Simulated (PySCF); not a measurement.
# C₄H₇FN₂Si: runs on many settings

Aim: see how C₄H₇FN₂Si (`C[SiH2]n1ccnc1F`) answers to the choice of functional, basis, grid and SCF options.

Computed with PySCF 2.14.0, with density-fitted response routines of our own, on a single molecule, in the gas phase or a continuum. Atoms count from 0, in the outputs and in this text.

**1. The starting structure**

15 atoms, charge 0, multiplicity 1; geometry from: GFN2-xTB.

Bonds of the start (Å): C0–Si1 1.89, Si1–N2 1.77, N2–C3 1.38, C3–C4 1.36, C4–N5 1.37, N5–C6 1.29, C6–F7 1.33, C6–N2 1.35, C0–H8 1.09, C0–H9 1.09, C0–H10 1.09, Si1–H11 1.46, Si1–H12 1.46, C3–H13 1.07, C4–H14 1.07.

**2. Nuclear shieldings: B97-2/pcSseg-1**

The job: settings as JSON, then the geometry in Å.

```
{"job": {"kind": "nmr", "xc": "B97-2", "basis": "pcSseg-1", "pop": true, "grid": 1, "scf": {"aux": "def2-qzvpp-jkfit"}}, "charge": 0, "multiplicity": 1}
C     -2.268564     0.376146     0.575970
Si    -1.162418    -0.584726    -0.621155
N      0.515525    -0.199002    -0.223375
C      1.496892     0.398962    -0.983837
C      2.616168     0.463830    -0.218523
N      2.372675    -0.081106     1.014755
C      1.138155    -0.448573     0.952131
F      0.461296    -1.035754     1.930531
H     -3.317565     0.175506     0.380724
H     -2.114913     1.449819     0.489097
H     -2.065112     0.097282     1.607391
H     -1.281781    -0.144731    -2.010608
H     -1.278920    -2.035525    -0.477850
H      1.300762     0.716497    -1.986048
H      3.583387     0.859363    -0.451115
```

Method: GIAO B97-2/pcSseg-1 NMR shielding, non-relativistic, gas phase.

Run with:

```sh
$ OMP_NUM_THREADS=1 python probes_run.py task.json out
```

One launch serves the whole session: the jobs run in the order shown.

The program printed:

```text
final grid: 59976 points
cycle   1  E = -655.2389692534  dE =  1.355e+00  |g| = 6.640e-01  |ddm| = 3.588e+00
cycle   2  E = -655.1191814833  dE =  1.198e-01  |g| = 1.018e+00  |ddm| = 1.196e+00
cycle   3  E = -655.3278105864  dE = -2.086e-01  |g| = 1.631e-01  |ddm| = 7.871e-01
cycle   4  E = -655.3329314515  dE = -5.121e-03  |g| = 5.931e-02  |ddm| = 1.561e-01
cycle   5  E = -655.3336296393  dE = -6.982e-04  |g| = 1.862e-02  |ddm| = 5.998e-02
cycle   6  E = -655.3337097475  dE = -8.011e-05  |g| = 4.513e-03  |ddm| = 1.979e-02
cycle   7  E = -655.3337142663  dE = -4.519e-06  |g| = 1.422e-03  |ddm| = 4.767e-03
cycle   8  E = -655.3337147237  dE = -4.574e-07  |g| = 2.561e-04  |ddm| = 1.277e-03
cycle   9  E = -655.3337147355  dE = -1.183e-08  |g| = 1.150e-04  |ddm| = 2.925e-04
cycle  10  E = -655.3337147380  dE = -2.519e-09  |g| = 2.733e-05  |ddm| = 9.857e-05
cycle  11  E = -655.3337147382  dE = -1.253e-10  |g| = 1.008e-05  |ddm| = 2.499e-05
converged SCF energy = -655.3337147382

GIAO shielding tensors (ppm)
atom      isotropic    diamagn.    paramagn.     s11        s22        s33       span
  0 C      189.040     254.408     -65.368    179.826    190.632    196.664     16.838
  1 Si     383.858     881.982    -498.124    346.369    392.757    412.448     66.079
  2 N      108.742     334.126    -225.384     45.172     92.358    188.696    143.524
  3 C       68.388     250.689    -182.301    -10.098     87.843    127.419    137.517
  4 C       56.885     258.009    -201.124    -20.597     58.492    132.759    153.356
  5 N        5.465     335.253    -329.787   -192.701    -15.111    224.208    416.909
  6 C       26.321     249.074    -222.753    -45.074     47.191     76.846    121.920
  7 F      291.561     475.224    -183.663    181.202    345.419    348.062    166.861
  8 H       31.692      28.565       3.127     27.389     27.871     39.815     12.426
  9 H       31.290      31.813      -0.523     27.111     29.070     37.688     10.577
 10 H       30.728      31.773      -1.045     25.298     29.896     36.989     11.691
 11 H       26.900      30.656      -3.756     22.536     26.326     31.839      9.303
 12 H       26.675      29.935      -3.261     23.306     25.015     31.703      8.397
 13 H       25.457      31.938      -6.481     22.307     26.400     27.666      5.359
 14 H       24.909      30.906      -5.996     22.222     24.906     27.600      5.377
```

Wall time 20 s (1 thread of Intel Xeon Platinum 8488C, shared host); peak memory 0.75 GiB.

Shifts follow as δ = σ(reference) − σ, with reference shieldings (ppm) from runs at the same level and on the same kind of geometry: ¹H TMS 31.82, ¹³C TMS 186.2, ²⁹Si TMS 354.4, ¹⁹F CFCl3 171.8, ¹⁵N NH3 265.0. The references are single molecules in the gas phase, so shifts against H2O, NH3, PH3, H3PO4 or CFCl3 are not on the usual liquid scales and can be off by tens of ppm. Atoms listed in one row are averaged.

```tsv
atoms	environment	σ (ppm)	δ (ppm)
C6	aromatic carbon bearing fluorine	26.3	159.9
C4	aromatic CH next to a ring nitrogen	56.9	129.3
C3	aromatic CH next to a ring nitrogen	68.4	117.8
C0	methyl carbon bonded to Si	189.0	-2.8
H14	hydrogen on an aromatic CH next to a ring nitrogen	24.91	6.91
H13	hydrogen on an aromatic CH next to a ring nitrogen	25.46	6.36
H11, H12	hydrogen on a silicon bonded to C, N	26.79	5.03
H8, H9, H10	hydrogen on a methyl carbon bonded to Si	31.24	0.59
Si1	silicon bonded to C, N, 2 H	383.9	-29.4
N5	pyridine-type nitrogen of an azole	5.5	259.6
N2	pyrrole-type ring nitrogen	108.7	156.3
F7	aryl fluorine	291.6	-119.7
```

Charges from the same density, by scheme (e):

```tsv
atoms	Mulliken	IAO	Hirshfeld	ESP fit
C0	-0.61	-0.72	-0.20	-0.60
Si1	0.81	0.93	0.42	0.72
N2	-0.72	-0.39	-0.12	-0.04
C3	0.09	-0.14	-0.04	-0.65
C4	0.02	-0.09	-0.04	0.26
N5	-0.42	-0.35	-0.23	-0.63
C6	0.68	0.46	0.17	0.62
F7	-0.27	-0.25	-0.06	-0.22
```

Mayer bond orders: C0–Si1 0.98, Si1–N2 0.75, N2–C3 1.08, C3–C4 1.60, C4–N5 1.26, N5–C6 1.67, C6–F7 0.97, C6–N2 1.16.

Ring of atoms N2, C3, C4, N5, C6: NICS(0) -12.5, NICS(1) -9.8, NICS(1)zz -25.7 ppm (means of both faces).

Orbitals, density, ELF and potential are computed afterwards from the orbital file.

Frontier orbitals at B97-2/pcSseg-1, with the share of their density that lies nearest to each atom:

```tsv
orbital	energy (eV)	lies on
HOMO	-6.41	C3 31 %; C4, C6 about 21 % each; N5 7 %
LUMO	0.35	Si1 16 %; H11, H12 about 15 % each; H8 8 %
```

ELF in a plane through or near 7 of the atoms.

Ten even steps from '0' (0.00) to '9' (1.00):
```
0000000000000000000000000000
0000000000000000000000000000
0000000000000000000000000000
0000000001200015630000000000
0000000029992059994000000000
0000000039995059983000000000
0000000029994017851000000000
0000231026663012332124300000
0003998455346431366489950000
0007999628567862686799991000
0006999525126741572299980000
0000222487446500279855510000
0000000575776300199961000000
0000004897764210099981000000
0000005898300231019930000000
0000002675100331001000000000
0000000010000000000000000000
0000000000000000000000000000
0000000000000000000000000000
0000000000000000000000000000
```
The map spans 12.5 Å across and 9.5 Å up, centred on the molecule. Atoms in the plane (x, y in Å): C0 (2.3, -0.2), C3 (-1.6, 0.8), C4 (-2.6, 0.0), H8 (3.3, 0.1), H10 (2.2, -1.3), H13 (-1.6, 1.9), H14 (-3.7, 0.1).

log10 of the density (e/Å³) in the same plane.

Values, 10 rows by 14 columns:
```
-4.0 -4.0 -4.0 -4.0 -4.0 -4.0 -4.0 -4.0 -4.0 -4.0 -4.0 -4.0 -4.0 -4.0
-4.0 -4.0 -4.0 -4.0 -3.7 -3.2 -3.3 -2.9 -2.7 -3.1 -4.0 -4.0 -4.0 -4.0
-4.0 -4.0 -4.0 -3.4 -2.1 -1.1 -1.7 -1.7 -1.4 -2.0 -3.1 -4.0 -4.0 -4.0
-4.0 -4.0 -2.8 -2.1 -1.1  0.3 -0.8 -1.2 -0.8 -1.4 -2.1 -2.7 -3.8 -4.0
-4.0 -3.3 -1.4 -0.6 -0.2  0.9 -0.2 -0.7 -0.6 -0.5 -0.7 -1.3 -2.8 -4.0
-4.0 -3.1 -1.1  0.1  1.0 -0.4 -0.1 -0.6 -0.5  0.7  0.2 -0.8 -2.5 -4.0
-4.0 -3.8 -2.4 -1.1  0.2  0.1 -0.2 -1.3 -1.2  0.1 -0.8 -2.0 -3.2 -4.0
-4.0 -4.0 -3.2 -1.6 -0.7 -0.9 -1.0 -1.1 -2.0 -1.5 -2.0 -3.1 -4.0 -4.0
-4.0 -4.0 -4.0 -3.1 -2.3 -2.4 -2.1 -2.1 -3.3 -3.5 -3.8 -4.0 -4.0 -4.0
-4.0 -4.0 -4.0 -4.0 -4.0 -4.0 -4.0 -4.0 -4.0 -4.0 -4.0 -4.0 -4.0 -4.0
```
The map spans 12.5 Å across and 9.5 Å up, centred on the molecule. Atoms in the plane (x, y in Å): C0 (2.3, -0.2), C3 (-1.6, 0.8), C4 (-2.6, 0.0), H8 (3.3, 0.1), H10 (2.2, -1.3), H13 (-1.6, 1.9), H14 (-3.7, 0.1).

On the surface of density 0.002 e/bohr³ the electrostatic potential runs from -2.01 V near N5 to 1.73 V near H11.

**3. NMR shieldings: LC-wPBE/pcSseg-1**

The job, as its differences from that of step 2:

```diff
@@ -1,2 +1,2 @@
-{"job": {"kind": "nmr", "xc": "B97-2", "basis": "pcSseg-1", "pop": true, "grid": 1, "scf": {"aux": "def2-qzvpp-jkfit"}}, "charge": 0, "multiplicity": 1}
+{"job": {"kind": "nmr", "xc": "LC-wPBE", "basis": "pcSseg-1", "pop": false, "scf": {"conv": 1e-07, "aux": "def2-universal-jkfit"}}, "charge": 0, "multiplicity": 1}
 C     -2.268564     0.376146     0.575970
```

Level: GIAO LC-wPBE/pcSseg-1 NMR shielding, non-relativistic, gas phase.

The program printed:

```text
final grid: 127952 points
cycle   1  E = -655.0199135502  dE =  1.783e+00  |g| = 7.014e-01  |ddm| = 3.506e+00
cycle   2  E = -655.0396714954  dE = -1.976e-02  |g| = 7.292e-01  |ddm| = 8.801e-01
cycle   3  E = -655.1300321506  dE = -9.036e-02  |g| = 7.147e-02  |ddm| = 4.320e-01
cycle   4  E = -655.1310487729  dE = -1.017e-03  |g| = 4.238e-02  |ddm| = 9.148e-02
cycle   5  E = -655.1314251159  dE = -3.763e-04  |g| = 1.098e-02  |ddm| = 4.345e-02
cycle   6  E = -655.1314566239  dE = -3.151e-05  |g| = 2.995e-03  |ddm| = 1.400e-02
cycle   7  E = -655.1314598354  dE = -3.211e-06  |g| = 1.123e-03  |ddm| = 4.906e-03
cycle   8  E = -655.1314604694  dE = -6.340e-07  |g| = 6.077e-04  |ddm| = 2.292e-03
cycle   9  E = -655.1314605932  dE = -1.238e-07  |g| = 1.488e-04  |ddm| = 8.828e-04
cycle  10  E = -655.1314606083  dE = -1.515e-08  |g| = 6.303e-05  |ddm| = 3.325e-04
converged SCF energy = -655.1314606083

GIAO shielding tensors (ppm)
atom      isotropic    diamagn.    paramagn.     s11        s22        s33       span
  0 C      194.161     255.378     -61.218    185.028    195.127    202.326     17.298
  1 Si     380.520     881.677    -501.157    341.200    390.781    409.579     68.379
  2 N      113.123     334.853    -221.731     46.339    100.281    192.747    146.408
  3 C       65.755     250.762    -185.007    -22.194     87.449    132.008    154.202
  4 C       54.344     258.009    -203.666    -32.357     57.334    138.053    170.411
  5 N        5.004     336.531    -331.528   -197.095    -16.535    228.641    425.736
  6 C       23.147     248.809    -225.663    -56.309     49.179     76.570    132.879
  7 F      298.335     475.000    -176.665    191.225    349.017    354.762    163.536
  8 H       31.662      28.548       3.114     27.158     27.650     40.178     13.021
  9 H       31.254      31.847      -0.593     26.845     28.918     38.000     11.155
 10 H       30.681      31.800      -1.119     25.012     29.725     37.307     12.295
 11 H       26.886      30.487      -3.601     22.531     26.233     31.894      9.363
 12 H       26.673      29.775      -3.103     23.287     24.946     31.786      8.499
 13 H       25.339      31.659      -6.320     22.076     26.310     27.632      5.556
 14 H       24.768      30.817      -6.049     21.949     24.732     27.623      5.674
```

Wall time 30 s (1 thread of Intel Xeon Platinum 8488C, shared host); peak memory 0.96 GiB.

This run: δ C6 167.9, C4 136.7, C3 125.3, C0 -3.1, H14 7.01, H13 6.44 ppm.

**4. Spin-spin couplings: OPBE/IGLO-II**

The job, as its differences from that of step 3:

```diff
@@ -1,2 +1,2 @@
-{"job": {"kind": "nmr", "xc": "LC-wPBE", "basis": "pcSseg-1", "pop": false, "scf": {"conv": 1e-07, "aux": "def2-universal-jkfit"}}, "charge": 0, "multiplicity": 1}
+{"job": {"kind": "j", "xc": "OPBE", "basis": "IGLO-II", "scf": {"damp": 0.2}}, "charge": 0, "multiplicity": 1}
 C     -2.268564     0.376146     0.575970
```

Level: OPBE/IGLO-II indirect spin-spin coupling, non-relativistic, gas phase.

The program printed:

```text
damping 0.20 in the first 6 cycles
final grid: 127952 points
cycle   1  E = -655.2530872534  dE =  1.157e+00  |g| = 7.247e-01  |ddm| = 3.271e+00
cycle   2  E = -655.1821019276  dE =  7.099e-02  |g| = 9.169e-01  |ddm| = 1.144e+00
cycle   3  E = -654.9557465281  dE =  2.264e-01  |g| = 1.336e+00  |ddm| = 1.500e+00
cycle   4  E = -653.7826022333  dE =  1.173e+00  |g| = 2.558e+00  |ddm| = 3.198e+00
cycle   5  E = -650.7936286131  dE =  2.989e+00  |g| = 4.457e+00  |ddm| = 5.231e+00
cycle   6  E = -624.9378978486  dE =  2.586e+01  |g| = 9.303e+00  |ddm| = 1.040e+01
cycle   7  E = -444.2662925553  dE =  1.807e+02  |g| = 2.256e+01  |ddm| = 1.633e+02
cycle   8  E = -618.2998225895  dE = -1.740e+02  |g| = 8.686e+00  |ddm| = 1.619e+02
cycle   9  E = -625.0581753004  dE = -6.758e+00  |g| = 8.618e+00  |ddm| = 2.183e+01
cycle  10  E = -639.7926601811  dE = -1.473e+01  |g| = 6.241e+00  |ddm| = 2.022e+01
cycle  11  E = -649.3427335986  dE = -9.550e+00  |g| = 3.131e+00  |ddm| = 1.490e+01
cycle  12  E = -645.1789672461  dE =  4.164e+00  |g| = 4.997e+00  |ddm| = 1.689e+01
cycle  13  E = -655.1328241449  dE = -9.954e+00  |g| = 9.816e-01  |ddm| = 1.636e+01
cycle  14  E = -655.1049754304  dE =  2.785e-02  |g| = 1.037e+00  |ddm| = 1.577e+00
cycle  15  E = -655.3039763334  dE = -1.990e-01  |g| = 4.578e-01  |ddm| = 9.924e-01
cycle  16  E = -655.3550676737  dE = -5.109e-02  |g| = 1.832e-01  |ddm| = 4.073e-01
cycle  17  E = -655.3619259469  dE = -6.858e-03  |g| = 1.159e-01  |ddm| = 1.646e-01
cycle  18  E = -655.3652133154  dE = -3.287e-03  |g| = 5.679e-02  |ddm| = 1.076e-01
cycle  19  E = -655.3659569674  dE = -7.437e-04  |g| = 2.382e-02  |ddm| = 5.824e-02
cycle  20  E = -655.3660790591  dE = -1.221e-04  |g| = 6.584e-03  |ddm| = 2.090e-02
cycle  21  E = -655.3660894279  dE = -1.037e-05  |g| = 2.171e-03  |ddm| = 6.783e-03
cycle  22  E = -655.3660904232  dE = -9.953e-07  |g| = 7.965e-04  |ddm| = 2.238e-03
cycle  23  E = -655.3660905526  dE = -1.294e-07  |g| = 2.508e-04  |ddm| = 7.604e-04
cycle  24  E = -655.3660905597  dE = -7.132e-09  |g| = 1.628e-04  |ddm| = 3.211e-04
cycle  25  E = -655.3660905652  dE = -5.532e-09  |g| = 6.181e-05  |ddm| = 1.589e-04
cycle  26  E = -655.3660905660  dE = -7.599e-10  |g| = 1.764e-05  |ddm| = 4.726e-05
converged SCF energy = -655.3660905660

Indirect spin-spin couplings (Hz)
  i      j    bonds     total        FC       PSO       DSO        SD
  0 C    1 Si   1    -46.806   -47.928     2.264    -0.086    -1.056
  0 C    2 N    2     -1.118    -1.103     0.015    -0.012    -0.018
  0 C    3 C    3      0.420     0.422     0.039    -0.041         -
  0 C    6 C    3     -0.008    -0.005    -0.022     0.020         -
  0 C    7 F    4      2.226     2.496    -0.327     0.116    -0.059
  0 C    8 H    1     99.957    97.979     1.312     0.666         -
  0 C    9 H    1    104.785   102.896     1.194     0.694         -
  0 C   10 H    1    105.421   103.589     1.110     0.722         -
  0 C   11 H    2      4.477     4.636     0.102    -0.261         -
  0 C   12 H    2      7.269     7.423     0.096    -0.250         -
  1 Si   2 N    1      9.541    10.322    -1.385     0.068     0.535
  1 Si   3 C    2     -3.889    -4.001     0.117     0.016    -0.021
  1 Si   4 C    3     -5.943    -5.795    -0.137     0.060    -0.071
  1 Si   5 N    3     -0.384    -0.681     0.230    -0.029     0.096
  1 Si   6 C    2     -0.718    -0.663    -0.038    -0.010    -0.008
  1 Si   7 F    3     -0.407    -0.524     0.282    -0.047    -0.118
  1 Si   8 H    2      4.029     3.932     0.197     0.095    -0.195
  1 Si   9 H    2      7.970     7.696     0.292     0.089    -0.106
  1 Si  10 H    2      8.263     8.041     0.282     0.070    -0.130
  1 Si  11 H    1   -182.683  -183.022     1.019    -0.325    -0.356
  1 Si  12 H    1   -191.493  -191.859     1.090    -0.332    -0.391
  1 Si  13 H    3     -1.792    -1.879     0.043    -0.002     0.045
  1 Si  14 H    4     -0.917    -0.887    -0.261     0.263    -0.032
  2 N    3 C    1    -10.422   -12.602     2.335    -0.141    -0.013
  2 N    4 C    2     -2.133    -2.037     0.218    -0.015    -0.299
  2 N    5 N    2     -2.750    -2.261    -0.531    -0.002     0.044
  2 N    6 C    1    -11.738   -14.298     3.041    -0.185    -0.296
  2 N    7 F    2     -4.042   -12.903     9.969    -0.017    -1.092
  2 N    8 H    3     -3.204    -3.243    -0.080     0.124    -0.005
  2 N    9 H    3     -0.105    -0.096     0.048    -0.063     0.005
  2 N   10 H    3     -0.067    -0.073     0.046    -0.051     0.011
  2 N   11 H    2     -2.336    -2.387     0.082    -0.035     0.004
  2 N   12 H    2     -2.438    -2.467     0.044    -0.019     0.005
  2 N   13 H    2     -6.039    -6.376     0.297     0.046    -0.006
  2 N   14 H    3     -1.889    -1.979    -0.112     0.212    -0.010
  3 C    4 C    1     60.474    66.972    -6.786     0.288         -
  3 C    5 N    2      0.792     0.296     0.394     0.008     0.094
  3 C    6 C    2     13.983    13.423     0.485     0.075         -
  3 C    7 F    3    -10.868    -7.728    -4.698    -0.439     1.997
  3 C    8 H    4      0.217     0.256     0.241    -0.279         -
  3 C   11 H    3      1.832     1.841    -0.183     0.174         -
  3 C   12 H    3      1.654     1.726     0.203    -0.275         -
  3 C   13 H    1    158.545   157.594    -0.189     1.139         -
  3 C   14 H    2     15.002    16.113    -0.693    -0.418         -
  4 C    5 N    1      6.508     3.554     3.214    -0.106    -0.154
  4 C    6 C    2      6.721     6.193     0.466     0.062         -
  4 C    7 F    3      9.060    14.147    -3.567    -0.457    -1.064
  4 C   11 H    4     -0.198    -0.169     0.188    -0.217         -
  4 C   12 H    4      0.176     0.240     0.213    -0.277         -
  4 C   13 H    2      6.516     7.649    -0.699    -0.434         -
  4 C   14 H    1    166.467   165.639    -0.225     1.054         -
  5 N    6 C    1     -1.540    -4.936     4.474    -0.146    -0.931
  5 N    7 F    2    -32.515   -40.978    10.716     0.078    -2.331
  5 N   13 H    3     -0.230    -0.471    -0.030     0.251     0.020
  5 N   14 H    2    -10.253   -10.836     0.469     0.117    -0.004
  6 C    7 F    1   -368.006  -360.144   -10.610     1.238     1.510
  6 C   11 H    3      3.249     3.295     0.304    -0.350         -
  6 C   12 H    3      0.212     0.270    -0.123     0.065         -
  6 C   13 H    3     10.727    10.663     0.563    -0.499         -
  6 C   14 H    3     16.640    16.592     0.590    -0.542         -
  7 F    8 H    5      1.000     1.143     0.452    -0.608     0.014
  7 F   10 H    5      3.470     3.488    -1.730     1.569     0.143
  7 F   11 H    4     -0.157     0.444     1.010    -1.519    -0.092
  7 F   12 H    4      1.691     1.748    -0.635     0.584    -0.006
  7 F   13 H    4     -1.515    -0.247     0.321    -1.804     0.215
  7 F   14 H    4     -0.820     0.299     0.561    -1.770     0.090
  8 H    9 H    2    -15.188   -15.318     2.576    -2.445         -
  8 H   10 H    2    -15.433   -15.575     2.504    -2.362         -
  8 H   11 H    3     -0.333    -0.144     0.484    -0.673         -
  8 H   12 H    3     -0.639    -0.476     0.409    -0.572         -
  8 H   13 H    5     -0.176    -0.034     0.733    -0.875         -
  9 H   10 H    2    -15.002   -15.148     2.380    -2.234         -
  9 H   11 H    3      0.568     0.705     0.240    -0.376         -
  9 H   12 H    3      7.209     7.668     1.865    -2.325         -
 10 H   11 H    3      7.624     8.093     1.835    -2.304         -
 10 H   12 H    3      0.296     0.434     0.215    -0.353         -
 11 H   12 H    2      4.440     5.068     1.455    -2.082         -
 11 H   13 H    4      0.180    -0.075    -1.369     1.624         -
 12 H   13 H    4     -0.259    -0.020     0.809    -1.048         -
 13 H   14 H    3      1.876     2.176     0.885    -1.184         -
```

Run time: 69 s. Hardware: 1 thread of Intel Xeon Platinum 8488C, shared host; peak memory 0.74 GiB.

Beyond four bonds or across contacts, the largest of 1 Hz or more: F7–H10 3.5 Hz, F7–H8 1.0 Hz.

A choice of the couplings up to four bonds, sorted by the number of bonds, with means over like pairs; isotopes 13C, 19F, 1H, 15N, 29Si:

```tsv
pair	bonds	J (Hz)	Fermi contact (Hz)	dihedral (°)
C6–F7	1	-368.0	-360.1	–
Si1–H11	1	-187.1	-187.4	–
C4–H14	1	166.5	165.6	–
C3–H13	1	158.5	157.6	–
C0–H8	1	103.4	101.5	–
C3–C4	1	60.5	67.0	–
C0–Si1	1	-46.8	-47.9	–
N2–C6	1	-11.7	-14.3	–
N2–C3	1	-10.4	-12.6	–
N5–F7	2	-32.5	-41.0	–
H8–H9	2	-15.2	-15.3	–
C3–H14	2	15.0	16.1	–
C3–C6	2	14.0	13.4	–
N5–H14	2	-10.3	-10.8	–
Si1–H8	2	6.8	6.6	–
C4–C6	2	6.7	6.2	–
C4–H13	2	6.5	7.6	–
N2–H13	2	-6.0	-6.4	–
C6–H14	3	16.6	16.6	180
C3–F7	3	-10.9	-7.7	-180
C6–H13	3	10.7	10.7	180
C4–F7	3	9.1	14.1	180
Si1–C4	3	-5.9	-5.8	-180
H8–H11	3	2.5	2.7	–
N2–H14	3	-1.9	-2.0	-180
H13–H14	3	1.9	2.2	0
Si1–H13	3	-1.8	-1.9	0
C0–F7	4	2.2	2.5	–
F7–H13	4	-1.5	-0.2	–
```

Means hide unlike values in this fixed geometry: Si1–H8 from 4.0 to 8.3 Hz; H8–H11 from -0.6 to 7.6 Hz. They hold only if the pairs exchange fast.

The spin-dipole term was solved for some atoms only; pairs without it lack that part.

Quadrupole couplings from the field gradients of the same density:

```tsv
atom	isotope	eQq/h (MHz)	η
N5	14N	-3.702	0.25
N2	14N	-2.326	0.63
```

Shifts (B97-2/pcSseg-1, unscaled) and these couplings together give the proton spectrum at 400 MHz below.

¹H NMR δ 6.91 (d, J = 1.9 Hz, 1H), 6.36 (dd, J = 1.9, 1.5 Hz, 1H), 5.03 (q, J = 2.5 Hz, 2H), 0.59 (td, J = 2.5, 1.5 Hz, 3H). The letters are first-order; like nuclei with unlike couplings give more lines.

(Part 1 of 2 ends here.)
